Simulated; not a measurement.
**PF3 (phosphorus trifluoride) at revPBE/6-311+G(d,p)**

What is the electronic atomisation energy of PF3 (phosphorus trifluoride) at revPBE/6-311+G**? 

Program for the calculation: unnamed code.

38 further runs of the same task are left out: 6 that didn't finish, 32 set aside as unsound or not needed.

## 1. The system as given

PF3 has 4 atoms, charge 0, and is taken as a singlet. SMILES: `FP(F)F`. Geometry: relaxed at PBE0-D4/def2-TZVP.

Bond lengths: F1–P2 1.572 Å, P2–F3 1.572 Å, P2–F4 1.572 Å. Angles: F1–P2–F3 97.6°, F1–P2–F4 97.6°, F3–P2–F4 97.6°.

## 2. The energy at revPBE/6-311+G(d,p)

Contents of molecule.yaml:

```yaml
crystal:
  periodic: [false, false, false]
  atoms:
    - symbol: F
      position_ang: [0.834400, -0.663200, 0.874500]
    - symbol: P
      position_ang: [-0.297500, 0.314600, 0.392300]
    - symbol: F
      position_ang: [-1.061900, -0.696500, -0.536900]
    - symbol: F
      position_ang: [0.525000, 1.045200, -0.730000]
basis:
  gaussian: {orbitals: 6-311+G_st__st_-spherical.json}
hamiltonian: {xc: {name: revPBE}}
output: {orbitals: {seedname: orbitals}}
accuracy: high
```

The basis set 6-311+G** is read from a file made from the Basis Set Exchange's data (not shown).

On the command line:

```console
$ dft run molecule.yaml --threads 1 --pin off --max-ram 3480MiB --events-out events.jsonl --progress --plain --runs-dir runs
```

The program printed:

```text
Warning: RAYON_NUM_THREADS=1 ignored (pool sized by the plan → 1); use --threads N
Functional definition: revPBE
  name "revPBE"
  parameter kappa = 1.245
  parameter beta = 0.06672455060314922
  exchange = pbe_x(kappa = kappa, mu = beta*pi^2/3)
  correlation = pbe_c(beta = beta)
1724 factors; integrals over basis functions are off by at most 3.4e-9 eV
mean field evaluation 1: about -17435.8089 eV, gradient 5.5e1 eV
mean field evaluation 2: about -17421.7044 eV, gradient 1.1e2 eV
mean field evaluation 4: about -17439.6719 eV, gradient 1.3e0 eV
mean field evaluation 8: about -17439.6718 eV, gradient 2.9e-2 eV
mean field evaluation 16: about -17439.6718 eV, gradient 2.9e-6 eV
mean field -17439.67184877 eV, -640.8961194080 hartree, gradient 3.6e-8 eV, S^2 0.000000; 0 other end points of the search recorded, 0 dependent functions left out
reference -17439.67185486 eV, -640.8961196321 hartree; 21, 21 occupied and 75, 75 virtual orbitals, 1724 factors
Total energy: -17439.67185486 eV, -640.8961196321 hartree
```

Run time: 4.5 s. Hardware: 1 thread of Arm Neoverse V1, shared host; peak memory 0.21 GiB.

## 3. The F atom, same level

Contents of job.yaml:

```yaml
crystal:
  periodic: [false, false, false]
  atoms:
    - {symbol: F, position_ang: [0.000000, 0.000000, 0.000000]}
basis:
  gaussian: {orbitals: 6-311+G_st__st_.json}
total_charge: 0
magnetization: {spin_polarized: true, initial_magnetization: 1}
hamiltonian: {xc: {name: revPBE}}
accuracy: high
```

The basis set 6-311+G** is read from a file made from the Basis Set Exchange's data (not shown).

Run the same way, it converges to -99.72547 Eh (log not shown).

## 4. The P atom, same level

Contents of input.yaml:

```yaml
crystal:
  periodic: [false, false, false]
  atoms:
    - {symbol: P, position_ang: [0.000000, 0.000000, 0.000000]}
basis:
  gaussian:
    orbitals: 6-311+G_st__st_-spherical.json
magnetization:
  spin_polarized: true
  initial_magnetization: 3
hamiltonian:
  xc: {name: revPBE}
accuracy: high
```

The basis set 6-311+G** is read from a file made from the Basis Set Exchange's data (not shown).

Run the same way, it converges to -341.20168 Eh (log not shown).

## 5. Summary of results

At revPBE/6-311+G**:

```
                     quantity          value
       molecule: total energy  -640.89612 Eh
        molecule: HOMO energy       -7.98 eV
        molecule: LUMO energy       -1.41 eV
      molecule: HOMO–LUMO gap        6.57 eV
         F atom: total energy   -99.72547 Eh
                 F atom: ⟨S²⟩          0.751
         P atom: total energy  -341.20168 Eh
                 P atom: ⟨S²⟩          3.750
electronic atomisation energy      14.097 eV
```

Taking the molecule apart into free atoms costs 14.10 eV (1360 kJ/mol), before zero-point energy and without spin-orbit coupling.
